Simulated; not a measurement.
# TaSiSe: from a guess to a relaxed structure

Where does this trial cell of TaSiSe go when cell and atoms are let free?

Computed with an electronic-structure code (DFT PBE, scalar-relativistic, plane waves, PAW, unless a step's input says otherwise).

## Step 1: The system as given

Symmetry: Cm, No. 8, monoclinic system. Conventional cell: a = 5.867 Å, b = 3.362 Å, c = 18.000 Å, α = 90.00°, β = 90.00°, γ = 90.00°. Ta (site symmetry m) has 3 Si at 2.49 to 2.50 Å and 3 Se at 2.56 to 2.57 Å as nearest neighbours. Around Si (site symmetry m) lie 3 Ta at 2.49 to 2.50 Å. Se (site symmetry m) is surrounded by 3 Ta at 2.56 to 2.57 Å.

Coordinates:

```cif
data_structure
_symmetry_space_group_name_H-M 'Cm'
_symmetry_Int_Tables_number 8
_cell_length_a 5.8667
_cell_length_b 3.3618
_cell_length_c 18.0000
_cell_angle_alpha 90.000
_cell_angle_beta 90.000
_cell_angle_gamma 90.000
_cell_volume 355.01
loop_
_atom_site_label
_atom_site_type_symbol
_atom_site_symmetry_multiplicity
_atom_site_Wyckoff_symbol
_atom_site_fract_x
_atom_site_fract_y
_atom_site_fract_z
_atom_site_occupancy
Ta1 Ta 2 a 0.00000 0.00000 0.50300 1
Si1 Si 2 a 0.16600 0.50000 0.58946 1
Se1 Se 2 a 0.16600 0.50000 0.41054 1
```

The cell is invented: Janus sheet modelled on a layer of TaSe2. Its size is a rough estimate.

Only a and b are periodic; c spans vacuum, so the box's volume, pressure and space group aren't properties of the sheet.

## Step 2: A first look at the guess

File input.yaml:

```yaml
crystal:
  lattice:
    - [3.36179038, 0.0, 0.0]
    - [-1.68089519, 2.93333654, 0.0]
    - [0.0, 0.0, 18.0]
  atoms:
    - { symbol: Ta, position: [0.0, 0.0, 0.503] }
    - { symbol: Si, position: [0.66599999, 0.33199999, 0.58945523] }
    - { symbol: Se, position: [0.66599999, 0.33199999, 0.41054477] }
  periodic: [true, true, false]
basis:
  ecutwfc: 420
kpoints:
  mp_grid: { grid: [6, 6, 1] }
hamiltonian:
  xc: pbe
scf:
  occupations: { method: gaussian, width: 0.1 }
  lower_state_search: "off"
output:
  forces: true
  stress: true
  eigenvalues: true
```

The run is started by

```bash
dft run input.yaml --threads 1 --pin off --max-ram 2560MiB --backend cpu --events-out ev --progress --plain --runs-dir out
```

The program printed, shortened:

```text
Warning: crystal.periodic: the lattice vector that does not repeat stood 0.000° off the slab's normal, 18.000 Å along it as the deck builds it. The run solves the slab on a vector along the normal, 30.241 Å long, with every atom where it was (on the deck's vector they left 14.78 Å outside [...]
Warning: RAYON_NUM_THREADS=1 ignored (pool sized by the plan → 1); use --threads N
[...]
Pseudopotentials: kind: paw
Pseudopotential: Ta, paw, valence charge 13, recommended cutoff 420 eV (normal), Ta.paw
Pseudopotential: Si, paw, valence charge 4, recommended cutoff 420 eV (normal), Si.paw
Pseudopotential: Se, paw, valence charge 16, recommended cutoff 420 eV (normal), Se.paw
Functional definition: PBE
[...]
Crystal: 3 atoms, lattice volume = 298.212 Å³
[...]
SCF iter  10: F=-16036.629398 eV  HF=-16036.629398 eV  |F-HF|=7.62e-8  |Δ(HF+E_count)|=   1.21e-7  Δρ=3.50e-6  dr2=8.67e-8  ethr=3.03e-10  ⟨swp⟩=13.3  Hψ=1705  notcnv=0
[...]
SCF converged after 10 iterations
Free energy (F): -16036.629398 eV
[...]
E sigma→0 (E₀):  -16036.612194 eV
Entropy (-TS):   -0.034408 eV (-11.469 meV/atom)
Fermi energy:    -4.673522 eV
[...]
--- Forces (eV/Å), atoms counted from 1 ---
  atom   1  Ta     0.00000000    -0.11754571     0.15243263
  atom   2  Si     0.00000000     0.07884581     1.25844326
  atom   3  Se     0.00000000     0.03870106    -1.41099131
[...]
--- 2D stress c σ (N/m, compression-positive) ---
        3.369778       0.000000       0.000000
        0.000000       3.281016       0.000000
        0.000000       0.000000       0.000000
  P = ½ c Tr σ = 3.3254 N/m
--- Band table (eV; the first three rows and the last of 13) ---
[... band rows left out ...]
[...]
  ° read free of the cell's end (the report's vacuum.weakly_bound_levels)
```

It took 6.8 s on 1 thread of Arm Neoverse V2, shared host; peak memory 0.45 GiB.

From the probe: largest force 1.41 eV/Å, gap on this mesh none (metal). A cheap, loose relaxation comes first.

## Step 3: Spin check on a coarse mesh

input.yaml, as its differences from that of step 2:

```diff
@@ -6,3 +6,3 @@
   atoms:
-    - { symbol: Ta, position: [0.0, 0.0, 0.503] }
+    - { symbol: Ta, position: [0.0, 0.0, 0.503], spin: 1.0 }
     - { symbol: Si, position: [0.66599999, 0.33199999, 0.58945523] }
@@ -23 +23,4 @@
   eigenvalues: true
+  populations: true
+magnetization:
+  spin_polarized: true
```

The run is started by

```bash
dft run input.yaml --threads 1 --pin off --max-ram 2560MiB --backend cpu --events-out ev --progress --plain --runs-dir out
```

The program printed, shortened:

```text
[...]
SCF converged after 26 iterations
Magnetization: 0.6282 μB (16.8141 up, 16.1859 down)
Absolute magnetization: 0.6541 μB (∫|ρ↑−ρ↓|, with the PAW one-centre terms)
Spin contamination: 0.0117 ħ² per cell (⟨S²⟩ above its minimum at these occupations)
Per-site moments (μB) at R_I (Å): [(0.08995753883899882, 1.0267494687172194), (0.2069910094819145, 1.0267494687172194), (0.0513611641094029, 1.0551754092965384)]
[...]
        0.000000       3.246822       0.000000
        0.000000       0.000000       0.000000
  P = ½ c Tr σ = 3.4234 N/m
--- Band table (eV; the first three rows and the last of 26) ---
[... band rows left out ...]
[...]
  ° read free of the cell's end (the report's vacuum.weakly_bound_levels)
--- Löwdin populations: 3 sites ---
  site symbol       q [e]    m [muB]
     0     Ta     12.7268     0.1123
     1     Si      4.0220     0.4231
     2     Se     16.0683     0.0891
  spilling = 0.005543 (of n_electrons = 33.000000)
```

It took 35 s on 1 thread of Arm Neoverse V2, shared host; peak memory 0.53 GiB.

Site by site:

```csv
atom,moment in the atom's sphere (μB),Löwdin electrons
Ta1,0.09,12.73
Si2,0.21,4.02
Se3,0.05,16.07
```

The Löwdin counts miss 0.18 of the 33 electrons, which the atomic orbitals do not span, so they are no charges.

The same cell is solved with trial moments on Ta. The largest site moment that stays is 0.21 μB and the cell's total 0.63 μB. The workflow keeps spin only above 0.25 μB on a site, so the next run goes without spin, although a moment survived, so a magnetic state may lie a little lower.

[end of part 1 of 4]
